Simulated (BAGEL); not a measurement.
# C3H2F4 (SMILES F/C=C/C(F)(F)F): a chain of runs

Wanted: a single-point energy (HF/def2-SVP), then a single-point energy (NEVPT2(2,2)/def2-SVP) of C3H2F4. 

The results are computed with BAGEL 1.2.2.

2 further runs of the same task are left out: 2 set aside as unsound or not needed.

### 1 Starting point

C3H2F4 has 9 atoms, charge 0, and is taken as a singlet. SMILES: `F/C=C/C(F)(F)F`. One bond was lengthened or shortened from a relaxed shape.

Bond lengths: F1–C2 1.325 Å, C2–C3 1.319 Å, C3–C4 1.485 Å, C4–F5 1.341 Å, C4–F6 1.341 Å, C4–F7 1.138 Å, C2–H8 1.083 Å, C3–H9 1.082 Å. Some angles: F1–C2–C3 121.5°, C2–C3–C4 121.6°, C3–C4–F5 111.3°, C3–C4–F6 111.3°, C3–C4–F7 112.7°, F5–C4–F6 106.6°, F5–C4–F7 107.3°, F6–C4–F7 107.3°, F1–C2–H8 113.1°, C3–C2–H8 125.3°.

### 2 A single-point energy at HF/def2-SVP (density fitting with svp-jkfit) (run 1)

input.json

```json
{ "bagel" : [

{
  "title" : "molecule",
  "basis" : "svp",
  "df_basis" : "svp-jkfit",
  "angstrom" : "false",
  "geometry" : [
    { "atom" : "F", "xyz" : [  1.35358437, -3.97059616,  2.39737081 ] },
    { "atom" : "C", "xyz" : [  1.28220941, -2.26594981,  0.56354279 ] },
    { "atom" : "C", "xyz" : [ -0.22556527, -0.28549793,  0.68240656 ] },
    { "atom" : "C", "xyz" : [ -0.30803292,  1.62631909, -1.37070529 ] },
    { "atom" : "F", "xyz" : [ -2.63294407,  1.81028393, -2.36177215 ] },
    { "atom" : "F", "xyz" : [  0.29633929,  3.93010311, -0.50555087 ] },
    { "atom" : "F", "xyz" : [  1.04123909,  1.17323646, -2.98255474 ] },
    { "atom" : "H", "xyz" : [  2.56310357, -2.68798234, -0.97667849 ] },
    { "atom" : "H", "xyz" : [ -1.46518781,  0.03046427,  2.27845035 ] }
  ]
},
{
  "title" : "hf"
},
{
  "title" : "print",
  "file" : "orbitals.molden",
  "orbitals" : "true"
}

]}
```

On the command line:

```console
$ BAGEL_NUM_THREADS=1 BAGEL input.json > input.out
```

Log:

```text
* using 1 threads per process

  ===============================================================
  ===============================================================

  *** Geometry ***

  { "atom" : "F", "xyz" : [      1.353584,     -3.970596,      2.397371 ] },
  { "atom" : "C", "xyz" : [      1.282209,     -2.265950,      0.563543 ] },
  { "atom" : "C", "xyz" : [     -0.225565,     -0.285498,      0.682407 ] },
  { "atom" : "C", "xyz" : [     -0.308033,      1.626319,     -1.370705 ] },
  { "atom" : "F", "xyz" : [     -2.632944,      1.810284,     -2.361772 ] },
  { "atom" : "F", "xyz" : [      0.296339,      3.930103,     -0.505551 ] },
  { "atom" : "F", "xyz" : [      1.041239,      1.173236,     -2.982555 ] },
  { "atom" : "H", "xyz" : [      2.563104,     -2.687982,     -0.976678 ] },
  { "atom" : "H", "xyz" : [     -1.465188,      0.030464,      2.278450 ] },

  Number of auxiliary basis functions:      569

  Since a DF basis is specified, we compute 2- and 3-index integrals:
    o Being stored without compression. Storage requirement is 0.053 GB

  Number of basis functions:      108
  Number of electrons      :       56

    * METHOD: MOLECULE                             0.94

  *** RHF ***

  === Nuclear Repulsion ===
   328.0551234692

      * DIIS with orbital gradients will be used.

  === RHF iteration (svp) ===
      0       -511.77308097          0.01756438           0.24
      1       -511.97987140          0.01035584           0.23
      2       -512.05538114          0.00131903           0.23
      3       -512.05720219          0.00043745           0.22
      4       -512.05740378          0.00009871           0.21
      5       -512.05741743          0.00002899           0.21
      6       -512.05741921          0.00001457           0.22
      7       -512.05741956          0.00000348           0.22
      8       -512.05741959          0.00000154           0.23
      9       -512.05741959          0.00000059           0.23
     10       -512.05741959          0.00000023           0.23
     11       -512.05741959          0.00000007           0.23
     12       -512.05741959          0.00000002           0.23
     13       -512.05741959          0.00000001           0.23
    * SCF iteration converged.

    * Permanent dipole moment:
           (   -0.400298,     0.461623,     0.104588) a.u.

    * METHOD: HF                                   3.65

    * METHOD: PRINT                                0.05

  ===============================================================
```

Run time: 5.1 s. Hardware: 1 thread of Intel Xeon Platinum 8259CL at 2.50GHz (Skylake/Cascade Lake), shared host; peak memory 0.19 GiB.

### 3 A single-point energy at NEVPT2(2,2)/def2-SVP (density fitting with svp-jkfit) (run 2)

input.json

```json
{ "bagel": [

{
  "title": "molecule",
  "basis": "svp",
  "df_basis": "svp-jkfit",
  "geometry": [
    { "atom": "F", "xyz": [     1.35358437,    -3.97059616,     2.39737081 ] },
    { "atom": "C", "xyz": [     1.28220941,    -2.26594981,     0.56354279 ] },
    { "atom": "C", "xyz": [    -0.22556527,    -0.28549793,     0.68240656 ] },
    { "atom": "C", "xyz": [    -0.30803292,     1.62631909,    -1.37070529 ] },
    { "atom": "F", "xyz": [    -2.63294407,     1.81028393,    -2.36177215 ] },
    { "atom": "F", "xyz": [     0.29633929,     3.93010311,    -0.50555087 ] },
    { "atom": "F", "xyz": [     1.04123909,     1.17323646,    -2.98255474 ] },
    { "atom": "H", "xyz": [     2.56310357,    -2.68798234,    -0.97667849 ] },
    { "atom": "H", "xyz": [    -1.46518781,     0.03046427,     2.27845035 ] }
  ]
},

{ "title": "hf" },

{ "title": "nevpt2", "nstate": 1, "nact": 2, "nclosed": 27, "active": [8, 48], "maxiter": 200, "natocc": "true", "ncore": 7 },

{ "title": "print", "file": "orbitals.molden", "orbitals": "true" }

]}
```

On the command line:

```console
$ BAGEL_NUM_THREADS=1 BAGEL input.json > input.out
```

Log:

```text
* using 1 threads per process

  ===============================================================
  ===============================================================

  *** Geometry ***

  { "atom" : "F", "xyz" : [      1.353584,     -3.970596,      2.397371 ] },
  { "atom" : "C", "xyz" : [      1.282209,     -2.265950,      0.563543 ] },
  { "atom" : "C", "xyz" : [     -0.225565,     -0.285498,      0.682407 ] },
  { "atom" : "C", "xyz" : [     -0.308033,      1.626319,     -1.370705 ] },
  { "atom" : "F", "xyz" : [     -2.632944,      1.810284,     -2.361772 ] },
  { "atom" : "F", "xyz" : [      0.296339,      3.930103,     -0.505551 ] },
  { "atom" : "F", "xyz" : [      1.041239,      1.173236,     -2.982555 ] },
  { "atom" : "H", "xyz" : [      2.563104,     -2.687982,     -0.976678 ] },
  { "atom" : "H", "xyz" : [     -1.465188,      0.030464,      2.278450 ] },

  Number of auxiliary basis functions:      569

  Since a DF basis is specified, we compute 2- and 3-index integrals:
    o Being stored without compression. Storage requirement is 0.053 GB

  Number of basis functions:      108
  Number of electrons      :       56

    * METHOD: MOLECULE                             0.87

  *** RHF ***

  === Nuclear Repulsion ===
   328.0551234692

      * DIIS with orbital gradients will be used.

  === RHF iteration (svp) ===
      0       -511.77308097          0.01756438           0.27
      1       -511.97987140          0.01035584           0.31
      2       -512.05538114          0.00131903           0.26
      3       -512.05720219          0.00043745           0.31
      4       -512.05740378          0.00009871           0.30
      5       -512.05741743          0.00002899           0.29
      6       -512.05741921          0.00001457           0.29
      7       -512.05741956          0.00000348           0.30
      8       -512.05741959          0.00000154           0.29
      9       -512.05741959          0.00000059           0.21
     10       -512.05741959          0.00000023           0.16
     11       -512.05741959          0.00000007           0.17
     12       -512.05741959          0.00000002           0.17
     13       -512.05741959          0.00000001           0.31
    * SCF iteration converged.

    * Permanent dipole moment:
           (   -0.400298,     0.461623,     0.104588) a.u.

    * METHOD: HF                                   4.12

    * freezing 7 orbitals
  ---------------------------
      CASSCF calculation
  ---------------------------

    ==== Active orbitals : =====
         Orbital 8
         Orbital 48
    ============================

    * nstate   :      1
    * nclosed  :     27
    * nact     :      2
    * nvirt    :     79
  === CASSCF iteration (svp) ===

    * Using the second-order algorithm

      0  0      -512.05788877     7.14e-05      0.08

      1  0      -512.06886453     5.76e-04      1.43

      2  0      -512.07266502     1.77e-04      1.64

      3  0      -512.07285133     5.80e-05      1.27

      4  0      -512.07285733     1.96e-05      1.22

      5  0      -512.07285746     5.78e-06      1.32

      6  0      -512.07285747     1.59e-06      1.38

      7  0      -512.07285747     4.26e-07      1.54

      8  0      -512.07285747     1.13e-07      1.20

      9  0      -512.07285747     2.99e-08      0.98

     10  0      -512.07285747     7.88e-09      1.06

    * Second-order optimization converged. *

     guess   0:   closed 1.                   open ..

  === FCI iteration ===

      0  0      -512.05733996     1.18e-01      0.00
      1  0      -512.07284854     2.11e-03      0.00
      2  0 *    -512.07285747     1.60e-15      0.00

     * ci vector, state   0, <S^2> = 0.0000
       2.     0.9978475108
       .2    -0.0655770169

  === DF-NEVPT2 calculation ===

    * 3-index integral transformation done
    * assembly done

      NEVPT2 correlation energy:   -1.0845204621      1.02

          (+0)     -0.9828098498
          (+0)'    -0.0456111734
          (+1)     -0.0109735799
          (+1)'    -0.0000000000
          (+2)     -0.0005769273
          (-1)     -0.0389542382
          (-1)'     0.0000000000
          (-2)     -0.0055946935

      NEVPT2 total energy:       -513.1573779308

    * METHOD: NEVPT2                              15.28

    * METHOD: PRINT                                0.05

  ===============================================================
```

Wall time 21 s (1 thread of Intel Xeon Platinum 8259CL at 2.50GHz (Skylake/Cascade Lake), shared host); peak memory 0.19 GiB.

### 4 What came out

```
                                 quantity          value
         run 1, HF/def2-SVP: total energy  -512.05742 Eh
        run 1, HF/def2-SVP: dipole moment         1.58 D
          run 1, HF/def2-SVP: HOMO energy      -11.42 eV
          run 1, HF/def2-SVP: LUMO energy        3.69 eV
        run 1, HF/def2-SVP: HOMO–LUMO gap       15.11 eV
run 2, NEVPT2(2,2)/def2-SVP: total energy  -513.15738 Eh
```
